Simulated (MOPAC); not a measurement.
# CH5FNSi (SMILES [CH2][SiH](N)F) at MNDOD(5 orbitals) (COSMO ε = 40, active occupied 1, ci CI, root 1, solvent radius 2 angstrom), part 2 of 2

MOPAC 23.2.5. The steps go on from the part before.

### 3 The distorted shape

calc.mop reads:

```
MNDOD GRADIENTS MULLIK C.I.=(5,1) RHF EPS=40 BONDS ++
RSOLV=2.0 DOUBLET MECI 1SCF NSPA=42 AUX(PRECISION=6) T=10M THREADS=1
CH5FNSi charge 0

C
Si 1 r2
N 2 r3 1 a3
F 2 r4 3 a4 1 d4
H 1 r5 2 a5 4 d5
H 1 r6 5 a6 2 d6
H 2 r7 4 a7 1 d7
H 3 r8 2 a8 7 d8
H 3 r9 8 a9 2 d9

r2 1.863880
r3 1.675471
a3 108.357790
r4 1.634338
a4 116.279840
d4 -118.849850
r5 1.088698
a5 123.054840
d5 -27.183950
r6 1.079919
a6 113.092790
d6 173.687090
r7 1.475013
a7 102.694660
d7 -120.634970
r8 1.011896
a8 117.438680
d8 -56.567490
r9 1.014659
a9 107.330380
d9 141.284680
```

Started as:

```console
$ mopac calc.mop
```

calc.out:

```text
MOPAC v23.2.5
MNDOD CALCULATION RESULTS

 *  MNDOD      - The MNDOD Hamiltonian to be used
 *  DOUBLET    - SPIN STATE DEFINED AS A DOUBLET
 *  RHF        - RESTRICTED HARTREE-FOCK CALCULATION
 *  C.I.=(N,M) - 1 DOUBLY FILLED LEVELS USED IN A C.I. INVOLVING 5 M.O.'S
 *  EPS=40     - USE COSMO IMPLICIT SOLVATION MODEL
 *  RSOLV=  2.000
 *  NSPA=   42
 *  1SCF       - DO 1 SCF AND THEN STOP
 *  THREADS=1  - MULTI-THREADING NOT USED
 *  AUX        - OUTPUT AUXILIARY INFORMATION
 *  GRADIENTS  - ALL GRADIENTS TO BE PRINTED
 *  BONDS      - FINAL BOND-ORDER MATRIX TO BE PRINTED
 *  MECI       - M.E.C.I. WORKING TO BE PRINTED
 *  MULLIK     - THE MULLIKEN ANALYSIS TO BE PERFORMED
MNDOD GRADIENTS MULLIK C.I.=(5,1) RHF EPS=40 BONDS RSOLV=2.0 DOUBLET MECI 1SCF NSPA=42 AUX(PRECISION=6) T=10M THREADS=1 SYMMETRY
 CH5FNSi charge 0

  ATOM    CHEMICAL      BOND LENGTH      BOND ANGLE     TWIST ANGLE
 NUMBER    SYMBOL       (ANGSTROMS)      (DEGREES)       (DEGREES)
   (I)                     NA:I           NB:NA:I       NC:NB:NA:I       NA    NB    NC
     1       C          0.00000000       0.0000000       0.0000000        0     0     0
     2      Si          1.86388000  *    0.0000000       0.0000000        1     0     0
     3       N          1.67547100  *  108.3577900  *    0.0000000        2     1     0
     4       F          1.63433800  *  116.2798400  * -118.8498500  *     2     3     1
     5       H          1.08869800  *  123.0548400  *  -27.1839500  *     1     2     4
     6       H          1.07991900  *  113.0927900  *  173.6870900  *     1     5     2
     7       H          1.47501300  *  102.6946600  * -120.6349700  *     2     4     1
     8       H          1.01189600  *  117.4386800  *  -56.5674900  *     3     2     7
     9       H          1.01465900  *  107.3303800  *  141.2846800  *     3     8     2

          CARTESIAN COORDINATES

    NO.       ATOM           X           Y           Z

     1         C          0.0000      0.0000      0.0000
     2        Si          1.8639      0.0000      0.0000
     3         N          2.3916      1.5902      0.0000
     4         F          2.3071     -0.9095      1.2835
     5         H         -0.5938     -0.8094      0.4213
     6         H         -0.5965      0.7422     -0.5094
     7         H          2.4817     -0.7149     -1.1326
     8         H          3.3902      1.7501      0.0343
     9         H          1.9523      2.2959      0.5818

           Empirical Formula: C H5 N Si F  =     9 atoms

      MOLECULAR POINT GROUP   :   C1

 DOUBLET STATE CALCULATION

      THERE ARE   12 DOUBLY FILLED LEVELS

      RHF CALCULATION, NO. OF DOUBLY OCCUPIED LEVELS = 12

                       NO. OF SINGLY OCCUPIED LEVELS =    1

 -------------------------------------------------------------------------------
 MNDOD GRADIENTS MULLIK C.I.=(5,1) RHF EPS=40 BONDS RSOLV=2.0 DOUBLET MECI 1SCF NSPA=42 AUX(PRECISION=6) T=10M THREADS=1 SYMMETRY
 CH5FNSi charge 0

     1SCF WAS SPECIFIED, SO BFGS WAS NOT USED
     SCF FIELD WAS ACHIEVED

                              MNDOD CALCULATION

          FINAL HEAT OF FORMATION =        -86.92311 KCAL/MOL =    -363.68630 KJ/MOL
          VAN DER WAALS AREA      =        113.69 SQUARE ANGSTROMS

          DIELECTRIC ENERGY       =      -1530.01704 EV
          COSMO AREA              =        113.69 SQUARE ANGSTROMS
          COSMO VOLUME            =        101.21 CUBIC ANGSTROMS

          GRADIENT NORM           =        108.54215          =       36.18072 PER ATOM
          IONIZATION POTENTIAL    =         10.733372 EV          STATE:   1 DOUBLET A
          HOMO (SOMO) LUMO (EV)   =      -11.755 ( -5.021)  1.925
          NO. OF FILLED LEVELS    =         12
          AND NO. OF OPEN LEVELS  =          1
          MOLECULAR WEIGHT        =         78.1411         POINT GROUP:  C1

          MOLECULAR DIMENSIONS (Angstroms)

            Atom       Atom       Distance
            H     8    H     5     4.75111
            H     6    F     4     3.52373
            H     7    H     9     3.04653

          SCF CALCULATIONS        =          2

          WALL-CLOCK TIME         =      0.047 SECONDS
          COMPUTATION TIME        =      0.047 SECONDS

          LARGEST ATOMIC GRADIENTS

          Atom     Label                     Cartesian Gradients           Cartesian Coordinates       |Gradient|
                                           X          Y          Z        X          Y          Z

             3       N                 -75.289     -0.529      0.000    2.39157    1.59020    0.00000     75.291
             4       F                 -72.083      4.529      9.064    2.30708   -0.90948    1.28354     72.792
             7       H                  21.256     -7.930     -4.606    2.48175   -0.71488   -1.13263     23.150
             6       H                 -10.102     -3.315     -2.078   -0.59653    0.74220   -0.50943     10.833
             8       H                  -2.152     -8.085     -1.192    3.39016    1.75012    0.03433      8.451
             9       H                   3.685     -4.312     -5.581    1.95228    2.29594    0.58180      7.958
             2      Si                   4.346      0.000      0.000    1.86388    0.00000    0.00000      4.346
             5       H                  -2.648     -0.229     -0.304   -0.59382   -0.80942    0.42128      2.675

       FINAL  POINT  AND  DERIVATIVES

   PARAMETER     ATOM    TYPE            VALUE        GRADIENT
      1          2 Si    BOND            1.863880      4.345533  KCAL/ANGSTROM
      2          3  N    BOND            1.675471    -75.288831  KCAL/ANGSTROM
      3          3  N    ANGLE         108.357790     -0.529082  KCAL/RADIAN
      4          4  F    BOND            1.634338    -72.083043  KCAL/ANGSTROM
      5          4  F    ANGLE         116.279840      4.528971  KCAL/RADIAN
      6          4  F    DIHEDRAL     -118.849850      9.063884  KCAL/RADIAN
      7          5  H    BOND            1.088698     -2.648261  KCAL/ANGSTROM
      8          5  H    ANGLE         123.054840     -0.228637  KCAL/RADIAN
      9          5  H    DIHEDRAL      -27.183950     -0.304359  KCAL/RADIAN
     10          6  H    BOND            1.079919    -10.101946  KCAL/ANGSTROM
     11          6  H    ANGLE         113.092790     -3.315284  KCAL/RADIAN
     12          6  H    DIHEDRAL      173.687090     -2.077816  KCAL/RADIAN
     13          7  H    BOND            1.475013     21.256221  KCAL/ANGSTROM
     14          7  H    ANGLE         102.694660     -7.930276  KCAL/RADIAN
     15          7  H    DIHEDRAL     -120.634970     -4.606166  KCAL/RADIAN
     16          8  H    BOND            1.011896     -2.152139  KCAL/ANGSTROM
     17          8  H    ANGLE         117.438680     -8.085265  KCAL/RADIAN
     18          8  H    DIHEDRAL      -56.567490     -1.191673  KCAL/RADIAN
     19          9  H    BOND            1.014659      3.685260  KCAL/ANGSTROM
     20          9  H    ANGLE         107.330380     -4.312307  KCAL/RADIAN
     21          9  H    DIHEDRAL      141.284680     -5.580881  KCAL/RADIAN

  ATOM    CHEMICAL      BOND LENGTH      BOND ANGLE     TWIST ANGLE
 NUMBER    SYMBOL       (ANGSTROMS)      (DEGREES)       (DEGREES)
   (I)                     NA:I           NB:NA:I       NC:NB:NA:I       NA    NB    NC
     1       C          0.00000000       0.0000000       0.0000000        0     0     0
     2      Si          1.86388000  *    0.0000000       0.0000000        1     0     0
     3       N          1.67547100  *  108.3577900  *    0.0000000        2     1     0
     4       F          1.63433800  *  116.2798400  * -118.8498500  *     2     3     1
     5       H          1.08869800  *  123.0548400  *  -27.1839500  *     1     2     4
     6       H          1.07991900  *  113.0927900  *  173.6870900  *     1     5     2
     7       H          1.47501300  *  102.6946600  * -120.6349700  *     2     4     1
     8       H          1.01189600  *  117.4386800  *  -56.5674900  *     3     2     7
     9       H          1.01465900  *  107.3303800  *  141.2846800  *     3     8     2

                             CARTESIAN COORDINATES

   1    C        0.000000000     0.000000000     0.000000000
   2   Si        1.863880000     0.000000000     0.000000000
   3    N        2.391569442     1.590203422     0.000000000
   4    F        2.307080259    -0.909483562     1.283539590
   5    H       -0.593821080    -0.809421536     0.421279760
   6    H       -0.596525451     0.742199738    -0.509433000
   7    H        2.481747589    -0.714883892    -1.132627041
   8    H        3.390159880     1.750116400     0.034329171
   9    H        1.952277874     2.295939515     0.581800973

           Empirical Formula: C H5 N Si F  =     9 atoms

      MOLECULAR POINT GROUP   :   C1

                  EIGENVALUES
 -45.30423 -33.75338 -29.19568 -18.89490 -17.86990 -17.30314 -17.01208 -16.82155
 -14.34725 -14.04761 -12.70618 -11.75490  -5.02058   1.92510   3.04326   3.11099
   3.47313   4.50040   5.03547   5.63237   5.76282  12.91301  13.56673  13.64049
  14.48787  15.98902

              NET ATOMIC CHARGES AND DIPOLE CONTRIBUTIONS

  ATOM NO.   TYPE          CHARGE      No. of ELECS.   s-Pop       p-Pop       d-Pop
    1          C          -0.327989        4.3280     1.33887     2.98912
    2         Si           0.947956        3.0520     0.90026     1.63372     0.51807
    3          N          -0.543852        5.5439     1.52625     4.01760
    4          F          -0.303290        7.3033     1.81488     5.48841
    5          H           0.062313        0.9377     0.93769
    6          H           0.063235        0.9368     0.93676
    7          H          -0.302397        1.3024     1.30240
    8          H           0.196105        0.8039     0.80389
    9          H           0.207918        0.7921     0.79208
 DIPOLE           X         Y         Z       TOTAL
 POINT-CHG.     0.058     2.134     0.360     2.165
 HYBRID        -0.149     0.193     0.355     0.430
 SUM           -0.091     2.327     0.715     2.436

          ATOMIC ORBITAL ELECTRON POPULATIONS

     Atom    s        px        py        pz      x^2-y^2     xz        z^2       yz        xy
    1  C   1.33887   1.08991   0.94244   0.95677
    2 Si   0.90026   0.58150   0.53064   0.52158   0.11472   0.08020   0.09587   0.14116   0.08613
    3  N   1.52625   1.13577   1.25020   1.63163
    4  F   1.81488   1.88066   1.83666   1.77109
    5  H   0.93769
    6  H   0.93676
    7  H   1.30240
    8  H   0.80389
    9  H   0.79208

          BONDING CONTRIBUTION OF EACH M.O.

  0.8113  1.4344  1.6514  1.3503  2.0733  1.2053  0.5980  0.8544  2.0101  1.6460
  1.8277  0.5987  0.1395 -2.1209 -1.4959 -1.5570 -1.4793 -1.8269 -1.9826 -1.7304
 -1.8087 -0.2886 -0.3313 -0.4332 -0.5166 -0.6292

            (VALENCIES)   BOND ORDERS

     1  C     (3.845)     2 Si 0.975     6  H 0.972     5  H 0.970     4  F 0.015     7  H 0.013

     2 Si     (4.256)     3  N 1.190     4  F 1.123     1  C 0.975     7  H 0.867     9  H 0.042     8  H 0.041
                          5  H 0.032     6  H 0.031

     3  N     (3.039)     2 Si 1.190     8  H 0.928     9  H 0.923     4  F 0.033     7  H 0.010

     4  F     (1.174)     2 Si 1.123     3  N 0.033     7  H 0.017     1  C 0.015

     5  H     (0.996)     1  C 0.970     2 Si 0.032

     6  H     (0.996)     1  C 0.972     2 Si 0.031

     7  H     (0.909)     2 Si 0.867     4  F 0.017     1  C 0.013     3  N 0.010

     8  H     (0.962)     3  N 0.928     2 Si 0.041

     9  H     (0.957)     3  N 0.923     2 Si 0.042

          MULTI-ELECTRON CONFIGURATION INTERACTION CALCULATION

          COMPONENT OF SPIN  =  0.5

           NO OF CONFIGURATIONS CONSIDERED = 50

 CONFIGURATIONS CONSIDERED IN C.I.
 M.O. NUMBER :        12  13  14  15  16
          ENERGY

              1        1   1   0   0   0
         -2.6148       1   0   0   0   0

              2        1   1   0   0   0
          4.6168       0   1   0   0   0

              3        1   1   0   0   0
          4.4471       0   0   1   0   0

              4        1   1   0   0   0
          5.7288       0   0   0   1   0

              5        1   1   0   0   0
          5.5589       0   0   0   0   1

              6        1   0   1   0   0
          3.6000       1   0   0   0   0

              7        1   0   1   0   0
          4.3021       0   1   0   0   0

              8        1   0   1   0   0
         10.7162       0   0   1   0   0

              9        1   0   1   0   0
         10.1928       0   0   0   1   0

             10        1   0   1   0   0
         10.6512       0   0   0   0   1

             11        1   0   0   1   0
          4.0468       1   0   0   0   0

             12        1   0   0   1   0
          5.6833       0   1   0   0   0

             13        1   0   0   1   0
         10.2923       0   0   1   0   0

             14        1   0   0   1   0
         10.9989       0   0   0   1   0

             15        1   0   0   1   0
         10.9661       0   0   0   0   1

             16        1   0   0   0   1
          4.9019       1   0   0   0   0

             17        1   0   0   0   1
          5.3870       0   1   0   0   0

             18        1   0   0   0   1
         10.6243       0   0   1   0   0

             19        1   0   0   0   1
         10.8397       0   0   0   1   0

             20        1   0   0   0   1
         11.7468       0   0   0   0   1

             21        0   1   1   0   0
          4.3334       1   0   0   0   0

             22        0   1   1   0   0
         17.4301       0   1   0   0   0

             23        0   1   1   0   0
         17.3147       0   0   1   0   0

             24        0   1   1   0   0
         17.7256       0   0   0   1   0

             25        0   1   1   0   0
         17.0327       0   0   0   0   1

             26        0   1   0   1   0
          5.5797       1   0   0   0   0

             27        0   1   0   1   0
         19.6107       0   1   0   0   0

             28        0   1   0   1   0
         17.6902       0   0   1   0   0

             29        0   1   0   1   0
         19.3312       0   0   0   1   0

             30        0   1   0   1   0
         18.1471       0   0   0   0   1

             31        0   1   0   0   1
          5.4481       1   0   0   0   0

             32        0   1   0   0   1
         18.3278       0   1   0   0   0

             33        0   1   0   0   1
         17.0356       0   0   1   0   0

             34        0   1   0   0   1
         18.1854       0   0   0   1   0

             35        0   1   0   0   1
         17.9412       0   0   0   0   1

             36        0   0   1   1   0
          9.6310       1   0   0   0   0

             37        0   0   1   1   0
         17.1325       0   1   0   0   0

             38        0   0   1   1   0
         21.7959       0   0   1   0   0

             39        0   0   1   1   0
         21.6317       0   0   0   1   0

             40        0   0   1   1   0
         21.0759       0   0   0   0   1

             41        0   0   1   0   1
          9.9996       1   0   0   0   0

             42        0   0   1   0   1
         16.3498       0   1   0   0   0

             43        0   0   1   0   1
         21.6415       0   0   1   0   0

             44        0   0   1   0   1
         20.9861       0   0   0   1   0

             45        0   0   1   0   1
         21.3702       0   0   0   0   1

             46        0   0   0   1   1
         10.7654       1   0   0   0   0

             47        0   0   0   1   1
         18.0500       0   1   0   0   0

             48        0   0   0   1   1
         21.5365       0   0   1   0   0

             49        0   0   0   1   1
         22.1112       0   0   0   1   0

             50        0   0   0   1   1
         22.0041       0   0   0   0   1

  STATE       ENERGY (EV)        Q.N.  SPIN   SYMMETRY              POLARIZATION
         ABSOLUTE     RELATIVE                                X           Y           Z

    1+   -2.639352    0.000000     1+  DOUBLET     A
    2     2.443427    5.082780     2   DOUBLET     A         0.0098      0.0019      0.0013
    3     3.223110    5.862463     1   QUARTET     A
    4     3.262767    5.902120     3   DOUBLET     A         0.0003      0.0001      0.0000
    5     3.897781    6.537133     4   DOUBLET     A         0.0014      0.0041      0.0018
    6     3.785464    6.424817     5   DOUBLET     A         0.0019      0.0054      0.0006
    7     4.503175    7.142527     6   DOUBLET     A         0.0631      0.0000      0.0014
    8     4.541302    7.180655     7   DOUBLET     A         0.0000      0.0043      0.0027
    9     5.179072    7.818424     2   QUARTET     A
   10     5.325946    7.965299     8   DOUBLET     A         0.0002      0.0003      0.0021
   11     5.633305    8.272657     9   DOUBLET     A         0.0007      0.0020      0.0002
   12     5.707638    8.346990     3   QUARTET     A
   13     5.838093    8.477446    10   DOUBLET     A         0.0008      0.0046      0.0023
   14     6.319816    8.959168    11   DOUBLET     A         0.0010      0.0002      0.0008
   15     8.429458   11.068810     4   QUARTET     A
   16     8.439671   11.079024    12   DOUBLET     A         0.0000      0.0001      0.0000
   17     9.094109   11.733461    13   DOUBLET     A         0.0000      0.0000      0.0000
   18     9.265981   11.905334     5   QUARTET     A
   19     9.836105   12.475457    14   DOUBLET     A
   20     9.702030   12.341382    15   DOUBLET     A
   21    10.302872   12.942224    16   DOUBLET     A         0.0000      0.0000      0.0000
   22    10.890132   13.529485    17   DOUBLET     A
   23    10.750017   13.389369     6   QUARTET     A
   24    11.095463   13.734815    18   DOUBLET     A
   25    11.825980   14.465332    19   DOUBLET     A
   26    12.653778   15.293130    20   DOUBLET     A         0.0000      0.0000      0.0000
   27    13.430598   16.069951    21   DOUBLET     A
   28    13.655945   16.295298    22   DOUBLET     A
   29    14.205855   16.845208     7   QUARTET     A
   30    14.639941   17.279294    23   DOUBLET     A
   31    15.197310   17.836663    24   DOUBLET     A         0.0001      0.0000      0.0000
   32    15.388251   18.027604     8   QUARTET     A
   33    15.780752   18.420104    25   DOUBLET     A         0.0000      0.0001      0.0000
   34    16.243496   18.882848    26   DOUBLET     A         0.0001      0.0003      0.0000
   35    17.639207   20.278560    27   DOUBLET     A
   36    17.237738   19.877090    28   DOUBLET     A
   37    18.524753   21.164106    29   DOUBLET     A
   38    18.342835   20.982187    30   DOUBLET     A
   39    18.508967   21.148319     9   QUARTET     A
   40    19.361364   22.000716    31   DOUBLET     A
   41    18.640044   21.279397    32   DOUBLET     A
   42    19.259942   21.899294    10   QUARTET     A
   43    19.638025   22.277378    33   DOUBLET     A
   44    20.373507   23.012860    34   DOUBLET     A
   45    20.764971   23.404324    35   DOUBLET     A
   46    20.115840   22.755192    36   DOUBLET     A
   47    22.564326   25.203678    37   DOUBLET     A
   48    22.510206   25.149559    38   DOUBLET     A
   49    23.218718   25.858071    39   DOUBLET     A
   50    25.359209   27.998562    40   DOUBLET     A

           'RELATIVE ENERGY' Is relative to the lowest state calculated.
           This may or may not be the ground state.
           The "+" symbol indicates the root used.

           MULLIKEN POPULATION ANALYSIS

        MULLIKEN POPULATIONS AND CHARGES

      NO.  ATOM   POPULATION      CHARGE
        1    C     4.654390     -0.654390
        2   Si     2.032814      1.967186
        3    N     5.893098     -0.893098
        4    F     7.491156     -0.491156
        5    H     0.929818      0.070182
        6    H     0.927839      0.072161
        7    H     1.489592     -0.489592
        8    H     0.798850      0.201150
        9    H     0.782442      0.217558

 *                    *
 * JOB ENDED NORMALLY *
 *                    *

 TOTAL JOB TIME:             0.06 SECONDS

 == MOPAC DONE ==
```

It took 0.08 s on 1 thread of Arm Neoverse N1, shared host.

The roots found:

```
excited state  energy (eV)    label
            1        5.083  doublet
            2        5.862  quartet
            3        5.902  doublet
            4        6.537  doublet
            5        6.425  doublet
            6        7.143  doublet
            7        7.181  doublet
            8        7.818  quartet
            9        7.965  doublet
           10        8.273  doublet
           11        8.347  quartet
           12        8.477  doublet
           13        8.959  doublet
           14       11.069  quartet
           15       11.079  doublet
           16       11.733  doublet
           17       11.905  quartet
           18       12.475  doublet
           19       12.341  doublet
           20       12.942  doublet
```

### 4 What came out

What follows sums up all 2 parts.

Level: MNDOD(5 orbitals) (COSMO ε = 40, active occupied 1, ci CI, root 1, solvent radius 2 angstrom).

| quantity | value |
| --- | --- |
| first shape: dipole moment | 1.98 D |
| first shape: heat of formation | -88.3 kcal/mol |
| first shape: lowest excitation energy within this active space | 5.11 eV |
| distorted shape: dipole moment | 2.44 D |
| distorted shape: heat of formation | -86.9 kcal/mol |
| distorted shape: lowest excitation energy within this active space | 5.08 eV |
| energy change with the atoms displaced | 0.061 eV |

**Reading.** With the atoms displaced the energy rises by 0.06 eV (1.4 kcal/mol). The first shape isn't relaxed at this level, so the change isn't measured from a minimum. Mulliken charges (first shape) run from -0.90 on N3 to +1.96 on Si2.
